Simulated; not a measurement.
# Zirconium, simple cubic under r²SCAN: structure, energy and stiffness, part 2 of 3

Aim: take zirconium in the simple cubic structure, relax it, solve it on a dense k-mesh, then scale the cell to 7 volumes from 88 to 112 % of the relaxed one and try a fit of the equation of state. The start is ferromagnetic. The k-meshes are 11×11×11 for the relaxation; 18×18×18 for the dense run; 12×12×12 for the volumes.

DFT, r2SCAN, plane waves (500 eV) with PAW, scalar-relativistic. Earlier steps stand in the parts before.

### Step 5. At 92 % of the relaxed volume

This is Zr in the simple cubic structure; at room conditions it is hcp.

The input, input.yaml:

```yaml
crystal:
  lattice:
    - [2.8599587372, 0.0, 0.0]
    - [0.0, 2.8599587372, 0.0]
    - [0.0, 0.0, 2.8599587372]
  atoms:
    - { symbol: Zr, position: [0.0, 0.0, 0.0], spin: -0.057 }
hamiltonian:
  xc: r2scan
  pseudopotentials:
    kind: paw
    paw:
      Zr: "pseudopotentials/Zr.paw"
basis:
  ecutwfc: 500
  fft_grid_basis: typed
kpoints:
  mp_grid: { grid: [12, 12, 12], shift: [0, 0, 0] }
magnetization:
  spin_polarized: true
scf:
  occupations: { method: fermi_dirac, width: 0.05 }
  lower_state_search: "off"
output:
  stress: true
  write_density: true
  write_potential: true
  elf: true
  volumetric_format: npy
```

On the command line:

```bash
dft run input.yaml --threads 2 --pin off --max-ram 6144MiB --backend cpu --events-out ev --progress --plain --runs-dir out
```

What it wrote:

```text
Warning: RAYON_NUM_THREADS=2 ignored (pool sized by the plan → 2); use --threads N
Engine: dft, x86_64-unknown-linux-gnu
Pseudopotentials: kind: paw
Pseudopotential: Zr, paw, valence charge 12, recommended cutoff 500 eV (meta_gga), <dir>
Functional definition: r2SCAN
  parameter k0 = 0.174
  parameter k1 = 0.065
  parameter a1 = 4.9479
  exchange = r2scan_x(k0 = k0, k1 = k1, a1 = a1)
  correlation = r2scan_c
Crystal: 1 atoms, lattice volume = 23.393 Å³
Basis set: ecut = 500 eV, 619 PW (Γ), exchange–correlation on 96×96×96 points (64 copies of the dense FFT grid, shifted against one another)
Bands: 11, of which v1, the nominal top of the filled ones, is band 6 counted from 1 (5 counted from 0)
Symmetry: 48 space group operations
Space group: Pm-3m (ITA 221), of the structure as read, at distance tolerance 2.9e-5 Å
Magnetic group: BNS 221.92 (UNI 1594), of the structure as read, at distance tolerance 2.9e-5 Å
k-points: 84 of 1728
Non-local potential: Zr, projectors of the file, l = 0: 3, l = 1: 2, l = 2: 2, l = 3: 2
PAW form: soft (Blöchl's): semilocal exchange-correlation on the pseudo side does not see the compensation charge
PAW frozen core: Zr, regenerated for the run's functional (the file was generated under x = pbe(κ = 0.804, μ = 0.2195149727645171), c = pbe(β = 0.06672455060314922))
PAW one-centre angular grid: Zr, 590 points (default); XC on 160 Gauss nodes
Initial density: superposition of atomic densities (chi_scale 0.1, normalization cell)
Starting moments: Σ|m| = 0.057 μB on 1 of 1 site
Initial wavefunctions: pseudopotential atomic-orbital guess
Functional: x = r2scan, c = r2scan; τ floored in thin density (d = 2e-4 eV/Å³)
iter 1 solved again at ethr=9.78e-4 eV; its pass at ethr=3.10e-3 eV (dr2=1.17e-1 eV) is discarded
SCF iter   1: F=-4193.995179 eV  HF=-4193.994212 eV  |F-HF|=9.68e-4  |Δ(HF+E_count)|=         —  Δρ=1.45e-2 (↑1.23e-2 ↓1.45e-2)  dr2=1.18e-1  dr2_τ=2.09e-3  dr2_m=5.88e-4  M=-0.031 μB ∫|m|=0.031 μB  β_m=0.30  ethr=9.78e-4  ⟨swp⟩=1.0  Hψ=13801  notcnv=0
preconditioner: auto → none  [metal: Δε(μ)=0.013 eV  Ē_g=6.661 eV  σ=0.050 eV  W_gap=0.06  n_scr=6 (ndim 8)  ℏωp=15.4 eV  f_vac=0.000  D(μ)=1.73/eV (n_scr^D=18)  sad-step TF]
SCF iter   2: F=-4194.018900 eV  HF=-4194.030329 eV  |F-HF|=1.14e-2  |Δ(HF+E_count)|=   3.61e-2  Δρ=1.08e-2 (↑9.36e-3 ↓1.08e-2)  dr2=6.26e-2  dr2_τ=3.16e-4  dr2_m=3.00e-4  M=-0.031 μB ∫|m|=0.031 μB  β_m=0.30  ethr=9.78e-4  ⟨swp⟩=2.1  Hψ=2659  notcnv=0  κ⁻¹=1.0e0(r=1)
SCF iter   3: F=-4194.041275 eV  HF=-4194.036940 eV  |F-HF|=4.34e-3  |Δ(HF+E_count)|=   6.61e-3  Δρ=2.81e-3 (↑2.67e-3 ↓2.81e-3)  dr2=2.69e-3  dr2_τ=4.70e-4  dr2_m=1.31e-4  M=-0.034 μB ∫|m|=0.034 μB  β_m=0.30  ethr=5.22e-4  ⟨swp⟩=2.3  Hψ=3467  notcnv=0  κ⁻¹=5.5e-3(r=2)
SCF iter   4: F=-4194.042015 eV  HF=-4194.040189 eV  |F-HF|=1.83e-3  |Δ(HF+E_count)|=   3.25e-3  Δρ=1.91e-3 (↑1.80e-3 ↓1.91e-3)  dr2=1.32e-3  dr2_τ=1.42e-5  dr2_m=6.60e-5  M=-0.036 μB ∫|m|=0.036 μB  β_m=0.30  ethr=2.24e-5  ⟨swp⟩=1.4  Hψ=2396  notcnv=0  κ⁻¹=2.5e-3(r=3)
SCF iter   5: F=-4194.042583 eV  HF=-4194.042425 eV  |F-HF|=1.58e-4  |Δ(HF+E_count)|=   2.24e-3  Δρ=6.30e-4 (↑5.03e-4 ↓6.30e-4)  dr2=8.51e-5  dr2_τ=1.35e-6  dr2_m=3.23e-5  M=-0.038 μB ∫|m|=0.038 μB  β_m=1.00  ethr=1.10e-5  ⟨swp⟩=2.3  Hψ=2781  notcnv=0  κ⁻¹=1.4e-5(r=4)
SCF iter   6: F=-4194.042673 eV  HF=-4194.042642 eV  |F-HF|=3.11e-5  |Δ(HF+E_count)|=   2.17e-4  Δρ=2.62e-4 (↑2.31e-4 ↓2.62e-4)  dr2=4.91e-6  dr2_τ=8.17e-7  dr2_m=1.00e-5  M=-0.045 μB ∫|m|=0.045 μB  β_m=1.00  ethr=7.09e-7  ⟨swp⟩=2.4  Hψ=2933  notcnv=0  κ⁻¹=7.8e-6(r=5)
SCF iter   7: F=-4194.042739 eV  HF=-4194.042706 eV  |F-HF|=3.33e-5  |Δ(HF+E_count)|=   6.32e-5  Δρ=2.85e-4 (↑2.85e-4 ↓2.80e-4)  dr2=7.91e-8  dr2_τ=1.46e-6  dr2_m=1.71e-5  M=-0.055 μB ∫|m|=0.055 μB  β_m=1.00  ethr=8.33e-10  ⟨swp⟩=7.8  Hψ=13801  notcnv=0  κ⁻¹=1.0e-7(r=6)
SCF iter   8: F=-4194.042828 eV  HF=-4194.042778 eV  |F-HF|=5.03e-5  |Δ(HF+E_count)|=   7.22e-5  Δρ=3.46e-4 (↑3.30e-4 ↓3.46e-4)  dr2=1.39e-7  dr2_τ=2.24e-6  dr2_m=2.44e-5  M=-0.066 μB ∫|m|=0.067 μB  β_m=1.00  ethr=6.59e-10  ⟨swp⟩=10.8  Hψ=13953  notcnv=0  κ⁻¹=1.0e-8(r=7)
SCF iter   9: F=-4194.042951 eV  HF=-4194.042878 eV  |F-HF|=7.27e-5  |Δ(HF+E_count)|=   1.01e-4  Δρ=4.07e-4 (↑3.82e-4 ↓4.07e-4)  dr2=3.01e-7  dr2_τ=3.07e-6  dr2_m=3.34e-5  M=-0.080 μB ∫|m|=0.081 μB  β_m=1.00  ethr=6.59e-10  ⟨swp⟩=3.1  Hψ=4012  notcnv=0  κ⁻¹=2.7e-10(r=8)
SCF iter  10: F=-4194.043114 eV  HF=-4194.043015 eV  |F-HF|=9.93e-5  |Δ(HF+E_count)|=   1.36e-4  Δρ=4.75e-4 (↑4.29e-4 ↓4.75e-4)  dr2=1.09e-6  dr2_τ=4.00e-6  dr2_m=4.36e-5  M=-0.097 μB ∫|m|=0.097 μB  β_m=1.00  ethr=6.59e-10  ⟨swp⟩=3.0  Hψ=4051  notcnv=0  κ⁻¹=1.6e-11(r=8)
SCF iter  11: F=-4194.043320 eV  HF=-4194.043192 eV  |F-HF|=1.28e-4  |Δ(HF+E_count)|=   1.77e-4  Δρ=5.40e-4 (↑4.70e-4 ↓5.40e-4)  dr2=2.60e-6  dr2_τ=4.94e-6  dr2_m=5.39e-5  M=-0.115 μB ∫|m|=0.115 μB  β_m=1.00  ethr=6.59e-10  ⟨swp⟩=3.1  Hψ=4065  notcnv=0  κ⁻¹=8.0e-10(r=8)
SCF iter  12: F=-4194.043563 eV  HF=-4194.043409 eV  |F-HF|=1.54e-4  |Δ(HF+E_count)|=   2.17e-4  Δρ=6.01e-4 (↑4.94e-4 ↓6.01e-4)  dr2=6.49e-6  dr2_τ=5.71e-6  dr2_m=6.23e-5  M=-0.134 μB ∫|m|=0.134 μB  β_m=1.00  ethr=6.59e-10  ⟨swp⟩=3.2  Hψ=4109  notcnv=0  κ⁻¹=4.3e-10(r=8)
SCF iter  13: F=-4194.043830 eV  HF=-4194.043657 eV  |F-HF|=1.74e-4  |Δ(HF+E_count)|=   2.47e-4  Δρ=6.57e-4 (↑4.98e-4 ↓6.57e-4)  dr2=1.58e-5  dr2_τ=6.13e-6  dr2_m=6.68e-5  M=-0.155 μB ∫|m|=0.155 μB  β_m=1.00  ethr=6.59e-10  ⟨swp⟩=3.3  Hψ=4142  notcnv=0  κ⁻¹=2.1e-9(r=8)
SCF iter  14: F=-4194.044108 eV  HF=-4194.043925 eV  |F-HF|=1.84e-4  |Δ(HF+E_count)|=   2.68e-4  Δρ=6.71e-4 (↑5.01e-4 ↓6.71e-4)  dr2=1.98e-5  dr2_τ=6.21e-6  dr2_m=6.75e-5  M=-0.175 μB ∫|m|=0.176 μB  β_m=1.00  ethr=6.59e-10  ⟨swp⟩=3.3  Hψ=4115  notcnv=0  κ⁻¹=3.4e-7(r=8)
SCF iter  15: F=-4194.044376 eV  HF=-4194.044191 eV  |F-HF|=1.85e-4  |Δ(HF+E_count)|=   2.66e-4  Δρ=6.92e-4 (↑4.85e-4 ↓6.92e-4)  dr2=3.34e-5  dr2_τ=5.88e-6  dr2_m=6.36e-5  M=-0.196 μB ∫|m|=0.196 μB  β_m=1.00  ethr=6.59e-10  ⟨swp⟩=3.3  Hψ=4098  notcnv=0  κ⁻¹=4.5e-7(r=8)
SCF iter  16: F=-4194.044621 eV  HF=-4194.044442 eV  |F-HF|=1.79e-4  |Δ(HF+E_count)|=   2.51e-4  Δρ=7.03e-4 (↑4.69e-4 ↓7.03e-4)  dr2=5.09e-5  dr2_τ=5.30e-6  dr2_m=5.70e-5  M=-0.215 μB ∫|m|=0.215 μB  β_m=1.00  ethr=6.59e-10  ⟨swp⟩=3.2  Hψ=4070  notcnv=0  κ⁻¹=1.8e-7(r=8)
SCF iter  17: F=-4194.044837 eV  HF=-4194.044668 eV  |F-HF|=1.69e-4  |Δ(HF+E_count)|=   2.26e-4  Δρ=7.09e-4 (↑4.58e-4 ↓7.09e-4)  dr2=7.09e-5  dr2_τ=4.60e-6  dr2_m=4.90e-5  M=-0.233 μB ∫|m|=0.233 μB  β_m=1.00  ethr=6.59e-10  ⟨swp⟩=3.1  Hψ=4054  notcnv=0  κ⁻¹=9.6e-9(r=8)
SCF iter  18: F=-4194.045015 eV  HF=-4194.044856 eV  |F-HF|=1.59e-4  |Δ(HF+E_count)|=   1.88e-4  Δρ=7.41e-4 (↑4.73e-4 ↓7.41e-4)  dr2=1.10e-4  dr2_τ=3.88e-6  dr2_m=4.03e-5  M=-0.249 μB ∫|m|=0.250 μB  β_m=1.00  ethr=6.59e-10  ⟨swp⟩=3.0  Hψ=4030  notcnv=0  κ⁻¹=1.0e-7(r=8)
SCF iter  19: F=-4194.045170 eV  HF=-4194.045027 eV  |F-HF|=1.43e-4  |Δ(HF+E_count)|=   1.71e-4  Δρ=7.14e-4 (↑4.60e-4 ↓7.14e-4)  dr2=1.14e-4  dr2_τ=3.22e-6  dr2_m=3.32e-5  M=-0.264 μB ∫|m|=0.264 μB  β_m=1.00  ethr=6.59e-10  ⟨swp⟩=3.0  Hψ=4038  notcnv=0  κ⁻¹=2.5e-8(r=8)
SCF iter  20: F=-4194.045294 eV  HF=-4194.045166 eV  |F-HF|=1.29e-4  |Δ(HF+E_count)|=   1.38e-4  Δρ=7.07e-4 (↑4.64e-4 ↓7.07e-4)  dr2=1.29e-4  dr2_τ=2.65e-6  dr2_m=2.66e-5  M=-0.277 μB ∫|m|=0.278 μB  β_m=1.20  ethr=6.59e-10  ⟨swp⟩=3.0  Hψ=4012  notcnv=0
Mixer restart at iter 20: flushing history
spin-set hold released at iteration 20 (site moments' squared step at or under half its running peak, from the soft ceiling on): the magnetisation degrees of freedom join the quasi-Newton model from the next iteration; the mixer history was flushed
SCF iter  21: F=-4194.045435 eV  HF=-4194.045320 eV  |F-HF|=1.15e-4  |Δ(HF+E_count)|=   1.54e-4  Δρ=5.74e-4 (↑3.91e-4 ↓5.74e-4)  dr2=7.14e-5  dr2_τ=3.14e-6  dr2_m=2.07e-5  M=-0.292 μB ∫|m|=0.292 μB  β_m=1.20  ethr=6.59e-10  ⟨swp⟩=3.1  Hψ=3999  notcnv=0  κ⁻¹=1.0e0(r=1)
SCF iter  22: F=-4194.045708 eV  HF=-4194.045665 eV  |F-HF|=4.29e-5  |Δ(HF+E_count)|=   3.45e-4  Δρ=2.15e-4 (↑1.88e-4 ↓2.15e-4)  dr2=8.03e-6  dr2_τ=8.67e-7  dr2_m=5.12e-6  M=-0.333 μB ∫|m|=0.334 μB  β_m=1.20  ethr=6.59e-10  ⟨swp⟩=4.1  Hψ=4849  notcnv=0  κ⁻¹=1.5e-2(r=2)
SCF iter  23: F=-4194.045774 eV  HF=-4194.045761 eV  |F-HF|=1.35e-5  |Δ(HF+E_count)|=   9.62e-5  Δρ=8.19e-5 (↑7.43e-5 ↓8.19e-5)  dr2=5.51e-7  dr2_τ=1.19e-7  dr2_m=1.03e-6  M=-0.354 μB ∫|m|=0.354 μB  β_m=1.20  ethr=6.59e-10  ⟨swp⟩=3.4  Hψ=4160  notcnv=0  κ⁻¹=3.6e-3(r=3)
SCF iter  24: F=-4194.045788 eV  HF=-4194.045784 eV  |F-HF|=4.40e-6  |Δ(HF+E_count)|=   2.27e-5  Δρ=4.02e-5 (↑4.02e-5 ↓2.97e-5)  dr2=1.83e-7  dr2_τ=2.29e-8  dr2_m=1.70e-7  M=-0.363 μB ∫|m|=0.364 μB  β_m=1.20  ethr=6.59e-10  ⟨swp⟩=3.0  Hψ=3967  notcnv=0  κ⁻¹=7.2e-4(r=4)
SCF iter  25: F=-4194.045790 eV  HF=-4194.045790 eV  |F-HF|=3.53e-7  |Δ(HF+E_count)|=   6.46e-6  Δρ=1.96e-5 (↑1.53e-5 ↓1.96e-5)  dr2=2.28e-8  dr2_τ=7.92e-9  dr2_m=6.04e-8  M=-0.366 μB ∫|m|=0.367 μB  β_m=1.20  ethr=6.59e-10  ⟨swp⟩=6.2  Hψ=11358  notcnv=0  κ⁻¹=1.4e-4(r=5)
iter 26 did not close the SCF: its close was put off for a magnetic moment that had not settled (scf_convergence_deferred on its scf_iter line)
SCF iter  26: F=-4194.045791 eV  HF=-4194.045791 eV  |F-HF|=1.88e-8  |Δ(HF+E_count)|=   9.96e-7  Δρ=4.89e-6 (↑4.89e-6 ↓4.85e-6)  dr2=5.47e-9  dr2_τ=4.76e-10  dr2_m=1.98e-9  M=-0.369 μB ∫|m|=0.370 μB  β_m=1.20  ethr=1.90e-10  ⟨swp⟩=9.2  Hψ=12468  notcnv=0  κ⁻¹=7.8e-5(r=6)
iter 27 did not close the SCF: its close was put off for a magnetic moment that had not settled (scf_convergence_deferred on its scf_iter line)
SCF iter  27: F=-4194.045791 eV  HF=-4194.045791 eV  |F-HF|=1.83e-8  |Δ(HF+E_count)|=   1.56e-8  Δρ=5.13e-6 (↑4.32e-6 ↓5.13e-6)  dr2=1.08e-9  dr2_τ=4.67e-10  dr2_m=4.50e-9  M=-0.369 μB ∫|m|=0.370 μB  β_m=1.20  ethr=4.56e-11  ⟨swp⟩=4.8  Hψ=8815  notcnv=0  κ⁻¹=1.2e-5(r=7)
iter 28 did not close the SCF: its close was put off for a magnetic moment that had not settled (scf_convergence_deferred on its scf_iter line)
SCF iter  28: F=-4194.045791 eV  HF=-4194.045791 eV  |F-HF|=7.41e-10  |Δ(HF+E_count)|=   6.19e-8  Δρ=8.02e-7 (↑8.02e-7 ↓5.84e-7)  dr2=7.85e-11  dr2_τ=7.20e-12  dr2_m=6.87e-11  M=-0.370 μB ∫|m|=0.371 μB  β_m=1.20  ethr=9.00e-12  ⟨swp⟩=4.5  Hψ=9719  notcnv=0  κ⁻¹=1.7e-6(r=8)
SCF iter  29: F=-4194.045791 eV  HF=-4194.045791 eV  |F-HF|=5.46e-11  |Δ(HF+E_count)|=   1.40e-9  Δρ=2.58e-7 (↑2.58e-7 ↓2.34e-7)  dr2=9.70e-12  dr2_τ=5.19e-13  dr2_m=6.67e-12  M=-0.370 μB ∫|m|=0.371 μB  ethr=1.00e-12  ⟨swp⟩=4.1  Hψ=8568  notcnv=0
SCF 1 converged in 29 iterations: F = -4194.045791 eV  dr2 = 9.70e-12
this state was not tested for a lower state beside it, because the mixer in use, unlike msr1, does not test its closes by its own steps (another_mixer; see scf.mixing.algorithm and scf.lower_state_search)
SCF converged after 29 iterations
Magnetization: -0.3698 μB (5.8151 up, 6.1849 down)
Absolute magnetization: 0.3705 μB (∫|ρ↑−ρ↓|, with the PAW one-centre terms)
Spin contamination: 0.0016 ħ² per cell (⟨S²⟩ above its minimum at these occupations)
Per-site moments (μB) at R_I (Å): [(-0.2329086898225332, 1.179732979095)]
Free energy (F): -4194.045791 eV
Harris-Foulkes:  -4194.045791 eV  (|F-HF|=5.46e-11)
Internal energy: -4194.031156 eV  (E = F + TS)
E sigma→0 (E₀):  -4194.038474 eV
Entropy (-TS):   -0.014635 eV (-14.635 meV/atom)
Fermi energy:    13.639213 eV
--- Per-component energies (eV) ---
  E_band       = -107.372197
  E_kinetic    = 334.204649
  E_local      = -665.713098  (includes V_loc(G=0)·N_el)
  E_nonlocal   = 82.110764
  E_hartree    = 211.184458
  E_xc         = -155.313691
  E_vxc        = -211.011938  (∫ρ·V_xc dr)
  E_paw        = -2971.780051  (= ΣΔE_a)
  E_vpaw       = -82.051344  (= ΣTr[D̂ρ^β])
  E_aug_tail   = 0.000011  (compensation charges beyond the density's cutoff)
  E_vtau       = 12.719826  (kinetic-family band-sum trace: ∫τ·v_τ [+ j·A + Jᵃ·Aᵃ] dr)
  E_ewald      = -1028.559456
  E_core_change = -0.164742  (= ΣΔE_core)
  E_smearing   = -0.014635  (= −TS)
  E_closure    = 0.000000  (closes the sum)
  Σ components = -4194.045791   (vs F -4194.045791, Δ=0.00e0)
--- Stress (GPa, compression-positive) ---
        4.029568      -0.000000       0.000000
       -0.000000       4.029568       0.000000
        0.000000       0.000000       4.029568
  P = ⅓ Tr σ = 4.0296 GPa (40.296 kbar)
--- Band table (eV; the first three rows and the last of 168) ---
  k-point 0 ↑: bands = ["-36.5357", "-13.1391", "-13.1391", "-13.1391", "8.3404", "11.9509", "11.9509", "19.9921", "19.9921", "19.9921", "27.8560"]
  k-point 1 ↑: bands = ["-36.5235", "-13.2463", "-13.1301", "-13.1301", "8.5338", "12.0066", "12.1588", "19.6556", "19.6556", "20.0143", "26.9320"]
  k-point 2 ↑: bands = ["-36.4899", "-13.5315", "-13.1056", "-13.1056", "9.0592", "12.1639", "12.7447", "18.8737", "18.8737", "20.0757", "25.2537"]
  k-point 83 ↓: bands = ["-36.1581", "-14.4058", "-14.4058", "-14.4058", "11.8502", "11.8502", "11.8502", "20.4104", "22.0047", "22.0047", "25.3570"]
```

Wall time 6.7 s (2 threads of Intel Xeon 6975P-C (Granite Rapids), shared host); peak memory 0.42 GiB.

Density in a lattice plane of the grid's cell (edges 2.86 and 2.86 Å, at 0.000 of the third edge), which holds Zr. It is the smooth density of the valence electrons, not physical close to the nuclei.

Values in e/Å³, 12 rows by 12 columns:
```
3.57 3.88 3.44 1.94 0.72 0.35 0.27 0.35 0.72 1.94 3.44 3.88
3.78 3.44 2.43 1.22 0.47 0.27 0.22 0.27 0.47 1.22 2.43 3.44
2.30 1.94 1.22 0.59 0.28 0.20 0.18 0.20 0.28 0.59 1.22 1.94
0.85 0.72 0.47 0.28 0.19 0.16 0.15 0.16 0.19 0.28 0.47 0.72
0.39 0.35 0.27 0.20 0.16 0.15 0.14 0.15 0.16 0.20 0.27 0.35
0.30 0.27 0.22 0.18 0.15 0.14 0.14 0.14 0.15 0.18 0.22 0.27
0.39 0.35 0.27 0.20 0.16 0.15 0.14 0.15 0.16 0.20 0.27 0.35
0.85 0.72 0.47 0.28 0.19 0.16 0.15 0.16 0.19 0.28 0.47 0.72
2.30 1.94 1.22 0.59 0.28 0.20 0.18 0.20 0.28 0.59 1.22 1.94
3.78 3.44 2.43 1.22 0.47 0.27 0.22 0.27 0.47 1.22 2.43 3.44
3.57 3.88 3.44 1.94 0.72 0.35 0.27 0.35 0.72 1.94 3.44 3.88
2.68 3.57 3.78 2.30 0.85 0.39 0.30 0.39 0.85 2.30 3.78 3.57
```
Columns run along the first of these edges and rows up along the second, over one cell in 12 and 12 even steps from the bottom left corner. Atoms in the plane (fractional): Zr at (0.00, 0.00).

Spin density (up less down) in a lattice plane of the grid's cell (edges 2.86 and 2.86 Å, at 0.000 of the third edge), which holds Zr.

Ten even steps from ' ' (-0.06 e/Å³) to '@' (-0.01 e/Å³):
```
========::....::--==++++++++++==--::....::======
--========------==++++******++++==------========
::--==++++++++********######********++++++++==--
  ..::==**##########%%%%%%%%%%##########**==::..
  ..::==**##%%%%%%%%%%%%%%%%%%%%%%%%%%##**==::..
..::--++**##%%%%@@@@@@@@@@@@@@@@@@%%%%##**++--::
::--==++##%%%%@@@@@@@@@@@@@@@@@@@@@@%%%%##++==--
====++**##%%%%@@@@@@@@@@@@@@@@@@@@@@%%%%##**++==
++++++**##%%%%@@@@@@@@@@@@@@@@@@@@@@%%%%##**++++
++++****##%%%%@@@@@@@@@@@@@@@@@@@@@@%%%%##****++
++++++**##%%%%@@@@@@@@@@@@@@@@@@@@@@%%%%##**++++
====++**##%%%%@@@@@@@@@@@@@@@@@@@@@@%%%%##**++==
::--==++##%%%%@@@@@@@@@@@@@@@@@@@@@@%%%%##++==--
..::--++**##%%%%@@@@@@@@@@@@@@@@@@%%%%##**++--::
  ..::==**##%%%%%%%%%%%%%%%%%%%%%%%%%%##**==::..
  ..::==**##########%%%%%%%%%%##########**==::..
::--==++++++++********######********++++++++==--
--========------==++++******++++==------========
========::....::--==++++++++++==--::....::======
======--..      ::--==++++++==--::      ..--====
```
Columns run along the first of these edges and rows up along the second, over one cell in 24 and 20 even steps from the bottom left corner. Atoms in the plane (fractional): Zr at (0.00, 0.00).

### Step 6. At 96 % of the relaxed volume

Changes to input.yaml since step 5:

```diff
@@ -2,5 +2,5 @@
   lattice:
-    - [2.8599587372, 0.0, 0.0]
-    - [0.0, 2.8599587372, 0.0]
-    - [0.0, 0.0, 2.8599587372]
+    - [2.9008208112, 0.0, 0.0]
+    - [0.0, 2.9008208112, 0.0]
+    - [0.0, 0.0, 2.9008208112]
   atoms:
@@ -25,5 +25 @@
   stress: true
-  write_density: true
-  write_potential: true
-  elf: true
-  volumetric_format: npy
```

On the command line:

```bash
dft run input.yaml --threads 2 --pin off --max-ram 6144MiB --backend cpu --events-out ev --progress --plain --runs-dir out
```

What it wrote, shortened:

```text
Warning: RAYON_NUM_THREADS=2 ignored (pool sized by the plan → 2); use --threads N
[...]
Pseudopotentials: kind: paw
Pseudopotential: Zr, paw, valence charge 12, recommended cutoff 500 eV (meta_gga), <dir>
Functional definition: r2SCAN
[...]
Crystal: 1 atoms, lattice volume = 24.410 Å³
Basis set: ecut = 500 eV, 619 PW (Γ), exchange–correlation on 96×96×96 points (64 copies of the dense FFT grid, shifted against one another)
[...]
Absolute magnetization: 0.4424 μB (∫|ρ↑−ρ↓|)
Spin contamination: 0.0017 ħ² per cell (⟨S²⟩ above its minimum at these occupations)
Per-site moments (μB) at R_I (Å): [(-0.27860648574758645, 1.19658858462)]
Free energy (F): -4194.061679 eV
[...]
E sigma→0 (E₀):  -4194.054848 eV
Entropy (-TS):   -0.013662 eV (-13.662 meV/atom)
Fermi energy:    12.957161 eV
[...]
--- Stress (GPa, compression-positive) ---
        1.026524      -0.000000       0.000000
        0.000000       1.026524       0.000000
        0.000000       0.000000       1.026524
  P = ⅓ Tr σ = 1.0265 GPa (10.265 kbar)
```

Run time: 4.7 s. Hardware: 2 threads of Intel Xeon 6975P-C (Granite Rapids), shared host; peak memory 0.41 GiB.

(Part 2 of 3 ends here.)
